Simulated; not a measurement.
# CaCu3C2: a trial structure relaxed, part 2 of 4

The task: take a trial cell of CaCu3C2 to zero force and stress.

DFT PBE, scalar-relativistic, plane waves, PAW. The steps go on from the part before.

## Step 3: Rough relaxation on the coarse mesh

Input file input.yaml:

```yaml
crystal:
  lattice:
    - [4.27309993, 0.0, 0.0]
    - [-2.13654996, 3.70061309, 0.0]
    - [0.0, 0.0, 5.63090834]
  atoms:
    - { symbol: Ca, position: [0.0, 0.0, 0.5] }
    - { symbol: Cu, position: [0.5, 0.0, 0.0] }
    - { symbol: Cu, position: [0.0, 0.5, 0.0] }
    - { symbol: Cu, position: [0.5, 0.5, 0.0] }
    - { symbol: C, position: [0.33333333, 0.66666667, 0.5] }
    - { symbol: C, position: [0.66666667, 0.33333333, 0.5] }
basis:
  ecutwfc: 420
kpoints:
  mp_grid: { grid: [6, 6, 4] }
hamiltonian:
  xc: pbe
scf:
  occupations: { method: gaussian, width: 0.1 }
  lower_state_search: "off"
output:
  forces: true
  stress: true
  eigenvalues: true
relax:
  adjacent_minimum: "off"
  f_tol: 0.04
  max_steps: 70
  cell: { stress_tol: 0.4 }
```

Command:

```
dft run input.yaml --threads 1 --pin off --max-ram 2560MiB --backend cpu --events-out ev --progress --plain --runs-dir out
```

The log of the run:

```text
Warning: RAYON_NUM_THREADS=1 ignored (pool sized by the plan → 1); use --threads N
Engine: dft, aarch64-unknown-linux-gnu
Pseudopotentials: kind: paw
Pseudopotential: Ca, paw, valence charge 10, recommended cutoff 420 eV (normal), Ca.paw
Pseudopotential: Cu, paw, valence charge 19, recommended cutoff 420 eV (normal), Cu.paw
Pseudopotential: C, paw, valence charge 4, recommended cutoff 420 eV (normal), C.paw
Functional definition: PBE
  parameter kappa = 0.804
  parameter beta = 0.06672455060314922
  exchange = pbe_x(kappa = kappa, mu = beta*pi^2/3)
  correlation = pbe_c(beta = beta)
Crystal: 6 atoms, lattice volume = 89.042 Å³
Basis set: ecut = 420 eV, 1741 PW (Γ), exchange–correlation on 60×60×80 points (8 copies of the dense FFT grid, shifted against one another)
Bands: 45, of which v1, the nominal top of the filled ones, is band 38 counted from 1 (37 counted from 0)
Symmetry: 24 space group operations
Space group: P6/mmm (ITA 191), of the structure as read, at distance tolerance 4.5e-5 Å
k-points: 21 of 144
Non-local potential: Ca, projectors of the file, l = 0: 3, l = 1: 2, l = 2: 2
Non-local potential: Cu, projectors of the file, l = 0: 3, l = 1: 2, l = 2: 3, l = 3: 1
Non-local potential: C, projectors of the file, l = 0: 2, l = 1: 2, l = 2: 1
PAW form: soft (Blöchl's): semilocal exchange-correlation on the pseudo side does not see the compensation charge
PAW one-centre angular grid: Ca, 110 points (default); XC on 64 Gauss nodes
PAW one-centre angular grid: Cu, 590 points (default); XC on 64 Gauss nodes
PAW one-centre angular grid: C, 110 points (default); XC on 64 Gauss nodes
Initial density: superposition of atomic densities (neutral atoms: chi_scale 0, normalization atom), corrected by the library's trained network
Initial wavefunctions: pseudopotential atomic-orbital guess
Functional: x = pbe(κ = 0.804, μ = 0.2195149727645171), c = pbe(β = 0.06672455060314922)
SCF iter   1: F=—  HF=-22183.446997 eV  |F-HF|=—  |Δ(HF+E_count)|=         —  Δρ=4.51e-3  dr2=1.14e-2  ethr=1.77e-3  ⟨swp⟩=8.8  Hψ=3996  notcnv=0
preconditioner: auto → Kerker (q_TF=auto, 2.651 Å⁻¹)  [metal: Δε(μ)=0.039 eV  Ē_g=8.147 eV  σ=0.100 eV  W_gap=0.22  n_scr=22 (ndim 8)  ℏωp=27.5 eV  f_vac=0.003  D(μ)=3.70/eV (n_scr^D=22)]
SCF iter   2: F=—  HF=-22183.445397 eV  |F-HF|=—  |Δ(HF+E_count)|=   1.60e-3  Δρ=2.62e-3  dr2=4.58e-3  ethr=1.52e-5  ⟨swp⟩=2.0  Hψ=1273  notcnv=0
SCF iter   3: F=—  HF=-22183.444656 eV  |F-HF|=—  |Δ(HF+E_count)|=   7.41e-4  Δρ=1.43e-3  dr2=1.25e-3  ethr=6.11e-6  ⟨swp⟩=2.0  Hψ=1302  notcnv=0
SCF iter   4: F=—  HF=-22183.444294 eV  |F-HF|=—  |Δ(HF+E_count)|=   3.63e-4  Δρ=3.24e-4  dr2=1.04e-4  ethr=1.67e-6  ⟨swp⟩=2.0  Hψ=1319  notcnv=0
SCF iter   5: F=—  HF=-22183.444276 eV  |F-HF|=—  |Δ(HF+E_count)|=   1.79e-5  Δρ=8.44e-5  dr2=9.03e-6  ethr=1.39e-7  ⟨swp⟩=2.0  Hψ=1185  notcnv=0
SCF iter   6: F=—  HF=-22183.444352 eV  |F-HF|=—  |Δ(HF+E_count)|=   7.64e-5  Δρ=4.03e-5  dr2=1.73e-6  ethr=1.20e-8  ⟨swp⟩=2.0  Hψ=1381  notcnv=0
SCF iter   7: F=—  HF=-22183.444352 eV  |F-HF|=—  |Δ(HF+E_count)|=   2.40e-8  Δρ=9.40e-6  dr2=1.82e-7  ethr=2.30e-9  ⟨swp⟩=2.2  Hψ=1226  notcnv=0
SCF iter   8: F=-22183.444352 eV  HF=-22183.444352 eV  |F-HF|=3.06e-8  |Δ(HF+E_count)|=   6.81e-9  Δρ=5.33e-6  dr2=2.81e-8  ethr=1.33e-10  ⟨swp⟩=7.7  Hψ=3656  notcnv=0
SCF 1 converged in 8 iterations: F = -22183.444352 eV  dr2 = 2.81e-8
relax step   1: F+E_penalty+E_count = -22183.44435205 eV  Δ(F+E_penalty+E_count) = +0.000e0 eV  max|allowed force component| = 5.428e-16 eV/Å  Δτ_max = 0.0000 Å  P = +11.906 GPa  Ω = 89.042 Å³  (8 SCF iters, dr2 threshold 1.00e-7 eV, accepted)
Crystal: 6 atoms, lattice volume = 89.770 Å³
Basis set: ecut = 420 eV, 1751 PW (Γ), exchange–correlation on 60×60×80 points (8 copies of the dense FFT grid, shifted against one another)
Initial density: handed on by an earlier stage of this run
Initial wavefunctions: those handed on with the density
iter 1 solved again at ethr=2.55e-5 eV; its pass at ethr=3.10e-3 eV (dr2=1.91e-2 eV) is discarded
SCF iter   1: F=—  HF=-22184.372008 eV  |F-HF|=—  |Δ(HF+E_count)|=         —  Δρ=5.22e-3  dr2=1.94e-2  ethr=2.55e-5  ⟨swp⟩=2.0  Hψ=5443  notcnv=0
preconditioner: auto → Kerker (q_TF=auto, 2.648 Å⁻¹)  [metal: Δε(μ)=0.053 eV  Ē_g=8.023 eV  σ=0.100 eV  W_gap=0.29  n_scr=22 (ndim 8)  ℏωp=27.4 eV  f_vac=0.000  D(μ)=3.74/eV (n_scr^D=22)]
SCF iter   2: F=—  HF=-22184.369127 eV  |F-HF|=—  |Δ(HF+E_count)|=   2.88e-3  Δρ=3.11e-3  dr2=8.07e-3  ethr=2.55e-5  ⟨swp⟩=2.1  Hψ=1521  notcnv=0
SCF iter   3: F=—  HF=-22184.368117 eV  |F-HF|=—  |Δ(HF+E_count)|=   1.01e-3  Δρ=2.23e-3  dr2=3.87e-3  ethr=1.08e-5  ⟨swp⟩=2.0  Hψ=1336  notcnv=0
SCF iter   4: F=—  HF=-22184.367366 eV  |F-HF|=—  |Δ(HF+E_count)|=   7.51e-4  Δρ=5.04e-4  dr2=2.13e-4  ethr=5.15e-6  ⟨swp⟩=2.0  Hψ=1311  notcnv=0
SCF iter   5: F=—  HF=-22184.367483 eV  |F-HF|=—  |Δ(HF+E_count)|=   1.17e-4  Δρ=1.42e-4  dr2=1.71e-5  ethr=2.85e-7  ⟨swp⟩=2.0  Hψ=1421  notcnv=0
SCF iter   6: F=—  HF=-22184.367488 eV  |F-HF|=—  |Δ(HF+E_count)|=   5.10e-6  Δρ=3.36e-5  dr2=1.60e-6  ethr=2.28e-8  ⟨swp⟩=2.0  Hψ=1446  notcnv=0
SCF iter   7: F=-22184.367488 eV  HF=-22184.367489 eV  |F-HF|=3.03e-7  |Δ(HF+E_count)|=   3.96e-7  Δρ=1.97e-5  dr2=5.83e-7  ethr=8.00e-10  ⟨swp⟩=6.0  Hψ=4032  notcnv=0
SCF 2 converged in 7 iterations: F = -22184.367488 eV  dr2 = 5.83e-7
relax step   2: F+E_penalty+E_count = -22184.36748829 eV  Δ(F+E_penalty+E_count) = -9.231e-1 eV  max|allowed force component| = 1.110e-15 eV/Å  Δτ_max = 0.0000 Å  P = +4.405 GPa  Ω = 89.770 Å³  energy of the carried Pulay correction = -6.232e-4 eV  (7 SCF iters, dr2 threshold 6.00e-7 eV, accepted)
Crystal: 6 atoms, lattice volume = 88.517 Å³
Basis set: ecut = 420 eV, 1763 PW (Γ), exchange–correlation on 60×60×80 points (8 copies of the dense FFT grid, shifted against one another)
iter 1 solved again at ethr=2.08e-4 eV; its pass at ethr=3.10e-3 eV (dr2=1.56e-1 eV) is discarded
SCF iter   1: F=—  HF=-22185.027024 eV  |F-HF|=—  |Δ(HF+E_count)|=         —  Δρ=1.15e-2  dr2=1.56e-1  ethr=2.08e-4  ⟨swp⟩=1.6  Hψ=5424  notcnv=0
preconditioner: auto → Kerker (q_TF=auto, 2.654 Å⁻¹)  [metal: Δε(μ)=0.064 eV  Ē_g=7.995 eV  σ=0.100 eV  W_gap=0.34  n_scr=22 (ndim 8)  ℏωp=27.6 eV  f_vac=0.000  D(μ)=4.62/eV (n_scr^D=52)]
SCF iter   2: F=—  HF=-22185.011737 eV  |F-HF|=—  |Δ(HF+E_count)|=   1.53e-2  Δρ=3.79e-3  dr2=3.31e-2  ethr=2.08e-4  ⟨swp⟩=2.5  Hψ=1577  notcnv=0
SCF iter   3: F=—  HF=-22185.007022 eV  |F-HF|=—  |Δ(HF+E_count)|=   4.71e-3  Δρ=2.77e-3  dr2=1.33e-2  ethr=4.41e-5  ⟨swp⟩=1.9  Hψ=1367  notcnv=0
SCF iter   4: F=—  HF=-22185.005172 eV  |F-HF|=—  |Δ(HF+E_count)|=   1.85e-3  Δρ=7.05e-4  dr2=9.16e-4  ethr=1.78e-5  ⟨swp⟩=1.6  Hψ=1036  notcnv=0
SCF iter   5: F=—  HF=-22185.005161 eV  |F-HF|=—  |Δ(HF+E_count)|=   1.09e-5  Δρ=7.37e-4  dr2=2.98e-4  ethr=1.22e-6  ⟨swp⟩=2.0  Hψ=1535  notcnv=0
SCF iter   6: F=—  HF=-22185.005185 eV  |F-HF|=—  |Δ(HF+E_count)|=   2.34e-5  Δρ=2.69e-4  dr2=3.51e-5  ethr=3.98e-7  ⟨swp⟩=2.1  Hψ=1382  notcnv=0
SCF iter   7: F=—  HF=-22185.005185 eV  |F-HF|=—  |Δ(HF+E_count)|=   3.00e-7  Δρ=1.77e-4  dr2=1.65e-5  ethr=4.68e-8  ⟨swp⟩=1.2  Hψ=952  notcnv=0
SCF iter   8: F=—  HF=-22185.005183 eV  |F-HF|=—  |Δ(HF+E_count)|=   1.98e-6  Δρ=3.57e-5  dr2=6.72e-7  ethr=2.21e-8  ⟨swp⟩=2.4  Hψ=1315  notcnv=0
SCF iter   9: F=-22185.005183 eV  HF=-22185.005183 eV  |F-HF|=6.18e-11  |Δ(HF+E_count)|=   1.80e-7  Δρ=4.05e-6  dr2=1.32e-8  ethr=8.00e-10  ⟨swp⟩=8.6  Hψ=4252  notcnv=0
SCF 3 converged in 9 iterations: F = -22185.005183 eV  dr2 = 1.32e-8
relax step   3: F+E_penalty+E_count = -22185.00518302 eV  Δ(F+E_penalty+E_count) = -6.377e-1 eV  max|allowed force component| = 3.207e-16 eV/Å  Δτ_max = 0.0000 Å  P = +0.767 GPa  Ω = 88.517 Å³  energy of the carried Pulay correction = +4.392e-4 eV  (9 SCF iters, dr2 threshold 6.00e-7 eV, accepted)
[... from here on, the SCF cycles and remarks between the steps are left out ...]
relax step   4: F+E_penalty+E_count = -22185.60679097 eV  Δ(F+E_penalty+E_count) = -6.016e-1 eV  max|allowed force component| = 5.798e-16 eV/Å  Δτ_max = 0.0000 Å  P = -1.240 GPa  Ω = 86.280 Å³  energy of the carried Pulay correction = +2.377e-3 eV  (8 SCF iters, dr2 threshold 6.00e-7 eV, accepted)
relax step   5: F+E_penalty+E_count = -22186.27401451 eV  Δ(F+E_penalty+E_count) = -6.672e-1 eV  max|allowed force component| = 5.798e-16 eV/Å  Δτ_max = 0.0000 Å  P = -2.267 GPa  Ω = 83.353 Å³  energy of the carried Pulay correction = +4.991e-3 eV  (8 SCF iters, dr2 threshold 6.00e-7 eV, accepted)
relax step   6: F+E_penalty+E_count = -22187.00335232 eV  Δ(F+E_penalty+E_count) = -7.293e-1 eV  max|allowed force component| = 9.869e-17 eV/Å  Δτ_max = 0.0000 Å  P = -2.418 GPa  Ω = 80.033 Å³  energy of the carried Pulay correction = +8.066e-3 eV  (8 SCF iters, dr2 threshold 6.00e-7 eV, accepted)
relax step   7: F+E_penalty+E_count = -22187.76840326 eV  Δ(F+E_penalty+E_count) = -7.651e-1 eV  max|allowed force component| = 2.220e-16 eV/Å  Δτ_max = 0.0000 Å  P = -1.874 GPa  Ω = 76.468 Å³  energy of the carried Pulay correction = +1.151e-2 eV  (9 SCF iters, dr2 threshold 6.00e-7 eV, accepted)
relax step   8: F+E_penalty+E_count = -22188.55501343 eV  Δ(F+E_penalty+E_count) = -7.866e-1 eV  max|allowed force component| = 4.379e-16 eV/Å  Δτ_max = 0.0000 Å  P = -0.083 GPa  Ω = 72.742 Å³  energy of the carried Pulay correction = +1.527e-2 eV  (8 SCF iters, dr2 threshold 6.00e-7 eV, accepted)
relax step   9: F+E_penalty+E_count = -22189.19167005 eV  Δ(F+E_penalty+E_count) = -6.367e-1 eV  max|allowed force component| = 4.009e-16 eV/Å  Δτ_max = 0.0000 Å  P = +3.523 GPa  Ω = 69.141 Å³  energy of the carried Pulay correction = +1.907e-2 eV  (8 SCF iters, dr2 threshold 6.00e-7 eV, accepted)
relax step  10: F+E_penalty+E_count = -22189.53144828 eV  Δ(F+E_penalty+E_count) = -3.398e-1 eV  max|allowed force component| = 1.079e-16 eV/Å  Δτ_max = 0.0000 Å  P = +7.259 GPa  Ω = 66.265 Å³  energy of the carried Pulay correction = +2.223e-2 eV  (8 SCF iters, dr2 threshold 6.00e-7 eV, accepted)
relax step  11: F+E_penalty+E_count = -22189.50914870 eV  Δ(F+E_penalty+E_count) = +2.230e-2 eV  max|allowed force component| = 3.662e-17 eV/Å  Δτ_max = 0.0000 Å  P = -8.117 GPa  Ω = 71.404 Å³  energy of the carried Pulay correction = +1.665e-2 eV  (8 SCF iters, dr2 threshold 6.00e-7 eV, rejected (line search))
relax step  12: F+E_penalty+E_count = -22189.61324434 eV  Δ(F+E_penalty+E_count) = -8.180e-2 eV  max|allowed force component| = 4.626e-17 eV/Å  Δτ_max = 0.0000 Å  P = +0.098 GPa  Ω = 68.489 Å³  energy of the carried Pulay correction = +1.977e-2 eV  (9 SCF iters, accepted)
relax step  13: F+E_penalty+E_count = -22189.82070265 eV  Δ(F+E_penalty+E_count) = -2.075e-1 eV  max|allowed force component| = 5.551e-17 eV/Å  Δτ_max = 0.0000 Å  P = +4.353 GPa  Ω = 68.489 Å³  stress off target by 6.49e0 GPa  SCF on the basis re-selected at this cell (its energy is not comparable with the rows above)  (8 SCF iters)
relax step  14: F+E_penalty+E_count = -22189.87247506 eV  Δ(F+E_penalty+E_count) = -5.177e-2 eV  max|allowed force component| = 7.401e-17 eV/Å  Δτ_max = 0.0000 Å  P = +1.962 GPa  Ω = 69.614 Å³  energy of the carried Pulay correction = -1.497e-3 eV  (6 SCF iters, dr2 threshold 6.00e-7 eV, accepted)
relax step  15: F+E_penalty+E_count = -22189.88044109 eV  Δ(F+E_penalty+E_count) = -7.966e-3 eV  max|allowed force component| = 2.776e-17 eV/Å  Δτ_max = 0.0000 Å  P = -0.290 GPa  Ω = 70.766 Å³  energy of the carried Pulay correction = -3.052e-3 eV  (6 SCF iters, dr2 threshold 6.00e-7 eV, accepted)
relax step  16: F+E_penalty+E_count = -22189.88159800 eV  Δ(F+E_penalty+E_count) = -1.157e-3 eV  max|allowed force component| = 1.696e-17 eV/Å  Δτ_max = 0.0000 Å  P = -0.102 GPa  Ω = 70.673 Å³  energy of the carried Pulay correction = -2.910e-3 eV  (6 SCF iters, dr2 threshold 6.00e-7 eV, accepted)
iter 1 solved again at ethr=4.08e-6 eV; its pass at ethr=3.10e-3 eV (dr2=3.06e-3 eV) is discarded
SCF iter   1: F=—  HF=-22189.883583 eV  |F-HF|=—  |Δ(HF+E_count)|=         —  Δρ=7.07e-4  dr2=1.07e-5  ethr=4.08e-6  ⟨swp⟩=2.0  Hψ=5312  notcnv=0
eigensolver tolerance schedule: the retry pair's looser diagonalisation over-reported the residual by 284.13 of it (diagonalisation noise at 0.60 of the residual, at the tolerance the schedule requests for it); recorded, not acted on — ethr = c·dr2/N_el stays at c = 1.0e-1
preconditioner: auto → Kerker (q_TF=auto, 2.755 Å⁻¹)  [metal: Δε(μ)=0.071 eV  Ē_g=9.583 eV  σ=0.100 eV  W_gap=0.36  n_scr=26 (ndim 8)  ℏωp=30.9 eV  f_vac=0.000  D(μ)=1.98/eV (n_scr^D=8)]
SCF iter   2: F=—  HF=-22189.884696 eV  |F-HF|=—  |Δ(HF+E_count)|=   1.11e-3  Δρ=3.61e-4  dr2=2.53e-6  ethr=1.43e-8  ⟨swp⟩=2.3  Hψ=1635  notcnv=0
SCF iter   3: F=—  HF=-22189.885089 eV  |F-HF|=—  |Δ(HF+E_count)|=   3.92e-4  Δρ=1.60e-5  dr2=3.03e-8  ethr=3.38e-9  ⟨swp⟩=2.0  Hψ=1393  notcnv=0
SCF iter   4: F=—  HF=-22189.885089 eV  |F-HF|=—  |Δ(HF+E_count)|=   6.03e-7  Δρ=3.15e-6  dr2=9.88e-9  ethr=4.05e-11  ⟨swp⟩=2.0  Hψ=1393  notcnv=0
iter 5 did not close the SCF: its close was put off for the readings that it lacked (scf_convergence_deferred on its scf_iter line)
SCF iter   5: F=-22189.885089 eV  HF=-22189.885089 eV  |F-HF|=1.67e-10  |Δ(HF+E_count)|=   1.06e-9  Δρ=1.51e-6  dr2=2.15e-9  ethr=1.32e-11  ⟨swp⟩=2.0  Hψ=1206  notcnv=0
SCF iter   6: F=-22189.885089 eV  HF=-22189.885089 eV  |F-HF|=1.82e-11  |Δ(HF+E_count)|=  6.62e-10  Δρ=4.55e-7  dr2=1.32e-10  ethr=2.86e-12  ⟨swp⟩=2.1  Hψ=2883  notcnv=0
SCF 17 converged in 6 iterations: F = -22189.885089 eV  dr2 = 1.32e-10
relax step  17: F+E_penalty+E_count = -22189.88508915 eV  Δ(F+E_penalty+E_count) = -3.491e-3 eV  max|allowed force component| = 2.776e-17 eV/Å  Δτ_max = 0.0000 Å  P = -0.065 GPa  Ω = 70.673 Å³  stress off target by 2.66e-1 GPa  SCF on the basis re-selected at this cell (its energy is not comparable with the rows above)  (6 SCF iters)
basis re-selected at this cell: Δ(F+E_penalty+E_count) = -3.491e-3 eV, ΔP = +0.037 GPa vs the last step (what re-selecting the basis moved, of the pressure what is left beyond the Pulay correction that the steps carried, after the strain that the cell walked since its last selection, with what the two solves' SCF thresholds leave and, on support functions, any second-order correction that the steps lacked; it is no measure of the basis error at this ecutwfc). This SCF's stress stands 2.66e-1 GPa from its target on what of the cell is left free (relax.cell.stress_tol is 4.00e-1 GPa) and its largest allowed force component is 2.78e-17 eV/Å (relax.f_tol is 4.00e-2 eV/Å): within both
SCF converged after 6 iterations
Free energy (F): -22189.885089 eV
Harris-Foulkes:  -22189.885089 eV  (|F-HF|=1.82e-11)
Internal energy: -22189.875206 eV  (E = F + TS)
E sigma→0 (E₀):  -22189.880148 eV
Entropy (-TS):   -0.009883 eV (-1.647 meV/atom)
Fermi energy:    13.944191 eV
--- Per-component energies (eV) ---
  E_band       = -1303.546928
  E_kinetic    = 1343.676195
  E_local      = -15293.597635  (includes V_loc(G=0)·N_el)
  E_nonlocal   = 1272.701761
  E_hartree    = 6707.553314
  E_xc         = -502.274269
  E_vxc        = -637.562377  (∫ρ·V_xc dr)
  E_paw        = -6029.080180  (= ΣΔE_a)
  E_vpaw       = -1403.873730  (= ΣTr[D̂ρ^β])
  E_aug_tail   = 0.001022  (compensation charges beyond the density's cutoff)
  E_ewald      = -9688.855413
  E_smearing   = -0.009883  (= −TS)
  E_closure    = 0.000000  (closes the sum)
  Σ components = -22189.885089   (vs F -22189.885089, Δ=0.00e0)
--- Forces (eV/Å), atoms counted from 1 ---
  atom   1  Ca     0.00000000    -0.00000000     0.00000000
  atom   2  Cu    -0.00000000    -0.00000000     0.00000000
  atom   3  Cu    -0.00000000     0.00000000     0.00000000
  atom   4  Cu     0.00000000    -0.00000000     0.00000000
  atom   5  C      0.00000000    -0.00000000     0.00000000
  atom   6  C     -0.00000000     0.00000000     0.00000000
  max |Σ_I F_I| component: 4.63e-18 eV/Å
--- Stress (GPa, compression-positive) ---
        0.035137      -0.000000       0.000000
        0.000000       0.035137       0.000000
        0.000000       0.000000      -0.266364
  P = ⅓ Tr σ = -0.0654 GPa (-0.654 kbar)
--- Band table (eV; the first three rows and the last of 21) ---
  k-point 0: bands = ["-99.4864", "-99.4802", "-99.4802", "-56.9097", "-56.8591", "-56.8554", "-56.8554", "-56.8521", "-56.8521", "-56.7976", "-56.7976", "-56.7796", "-26.6345", "-7.6765", "-7.6765", "-7.4751", "0.7668", "3.7414", "7.5498", "7.5498", "8.3531", "9.0898", "9.2518", "9.7480", "9.7480", "10.2909", "10.2909", "10.8163", "10.8163", "10.9017", "10.9017", "10.9606", "11.5546", "11.6179", "11.6179", "12.7227", "12.7227", "12.7355", "14.7528", "17.3686", "17.8938", "18.5809", "18.5809", "19.4172", "19.4172"]
  k-point 1: bands = ["-99.4863", "-99.4802", "-99.4802", "-56.9094", "-56.8620", "-56.8551", "-56.8551", "-56.8549", "-56.8549", "-56.7974", "-56.7974", "-56.7794", "-26.5895", "-7.8503", "-7.6275", "-7.6275", "1.5679", "3.7517", "8.0300", "8.3834", "8.3834", "8.7966", "9.4168", "9.4168", "9.4534", "9.8693", "9.8693", "10.7188", "10.7188", "10.8573", "10.8573", "10.8583", "11.2661", "11.5579", "12.3657", "12.3657", "12.9865", "12.9865", "14.7780", "16.6033", "16.6033", "16.7453", "18.4952", "19.4459", "19.4459"]
  k-point 2: bands = ["-99.4861", "-99.4800", "-99.4800", "-56.9091", "-56.8650", "-56.8577", "-56.8577", "-56.8549", "-56.8549", "-56.7972", "-56.7972", "-56.7792", "-26.5439", "-8.2041", "-7.5779", "-7.5779", "2.9665", "3.7620", "5.8786", "8.9446", "8.9446", "9.4952", "9.5985", "9.5985", "9.7344", "10.4541", "10.4541", "10.5882", "10.5882", "10.7592", "10.8460", "10.8460", "10.9908", "11.2267", "11.2267", "11.5613", "12.8785", "13.7981", "13.7981", "15.9750", "15.9750", "18.3439", "18.3439", "18.7276", "19.1894"]
  k-point 20: bands = ["-99.4831", "-99.4831", "-99.4801", "-56.8799", "-56.8799", "-56.8613", "-56.8613", "-56.8577", "-56.8490", "-56.8031", "-56.7903", "-56.7903", "-26.5438", "-8.1970", "-7.5848", "-7.5848", "3.4270", "3.4270", "7.1895", "7.1895", "8.6501", "9.3782", "9.3782", "9.6597", "9.9142", "9.9203", "9.9203", "10.6644", "10.7497", "10.7497", "10.8034", "10.8034", "11.1313", "11.1313", "11.1316", "11.7725", "13.6245", "14.6688", "14.6688", "15.8807", "15.8807", "16.1658", "18.5736", "18.5736", "19.6822"]
--- Relaxed structure (15 steps of the walk, 14 accepted, 2 SCFs on fresh bases) ---
  F+E_penalty+E_count = -22189.88508915 eV   max|allowed force component| = 2.776e-17 eV/Å   (the final SCF, on the basis selected at the relaxed cell)
  cell:  # Å, volume = 70.6731 Å³
    - [5.151979931676898, -3.480490737140867e-9, 0.0]
    - [-2.5759899628242553, 4.4617455023600545, 0.0]
    - [0.0, 0.0, 3.0745050279765507]
  atoms:
    - { symbol: Ca, position: [1.1273729977109788e-34, 6.563042403697493e-35, 0.5] }
    - { symbol: Cu, position: [0.5, -5.169878828456423e-26, 0.0] }
    - { symbol: Cu, position: [0.0, 0.5, 0.0] }
    - { symbol: Cu, position: [0.5, 0.5, 0.0] }
    - { symbol: C, position: [0.33333333333333337, 0.6666666666666667, 0.5] }
    - { symbol: C, position: [0.6666666666666666, 0.33333333333333326, 0.5] }
```

Wall time 99 s (1 thread of Arm Neoverse V1, shared host); peak memory 0.4 GiB.

The steps of the relaxation:

```
step  energy from step 1 (eV/cell)  largest force component (eV/Å)  pressure (GPa)  volume (Å³)
   1                        0.0000                          0.0000           11.91        89.04
   2                       -0.9231                          0.0000            4.40        89.77
   3                       -1.5608                          0.0000            0.77        88.52
   4                       -2.1624                          0.0000           -1.24        86.28
   5                       -2.8297                          0.0000           -2.27        83.35
   6                       -3.5590                          0.0000           -2.42        80.03
   7                       -4.3241                          0.0000           -1.87        76.47
   8                       -5.1107                          0.0000           -0.08        72.74
   9                       -5.7473                          0.0000            3.52        69.14
  10                       -6.0871                          0.0000            7.26        66.26
  11                       -6.0648                          0.0000           -8.12        71.40
  12                       -6.1689                          0.0000            0.10        68.49
  13                       -6.3764                          0.0000            4.35        68.49
  14                       -6.4281                          0.0000            1.96        69.61
  15                       -6.4361                          0.0000           -0.29        70.77
  16                       -6.4372                          0.0000           -0.10        70.67
  17                       -6.4407                          0.0000           -0.07        70.67
```

Step 1 is the start. Steps 13, 17 each repeat the geometry before them on a plane-wave basis chosen anew, so the energy can jump there without any move. Step 11 was tried and not accepted.

|  | before | after | change |
| --- | --- | --- | --- |
| a (Å) | 4.273 | 5.152 | +20.6 % |
| b (Å) | 4.273 | 5.152 | +20.6 % |
| c (Å) | 5.631 | 3.075 | -45.4 % |
| volume (Å³/atom) | 14.84 | 11.78 | -20.6 % |
| shortest distance (Å) | 2.137 | 2.139 | +0.1 % |
| space group (0.01 Å) | P6/mmm | P6/mmm | same |

Forces and stress were held to the start's 24 operations: a distortion of lower symmetry was not tested.

[end of part 2 of 4]
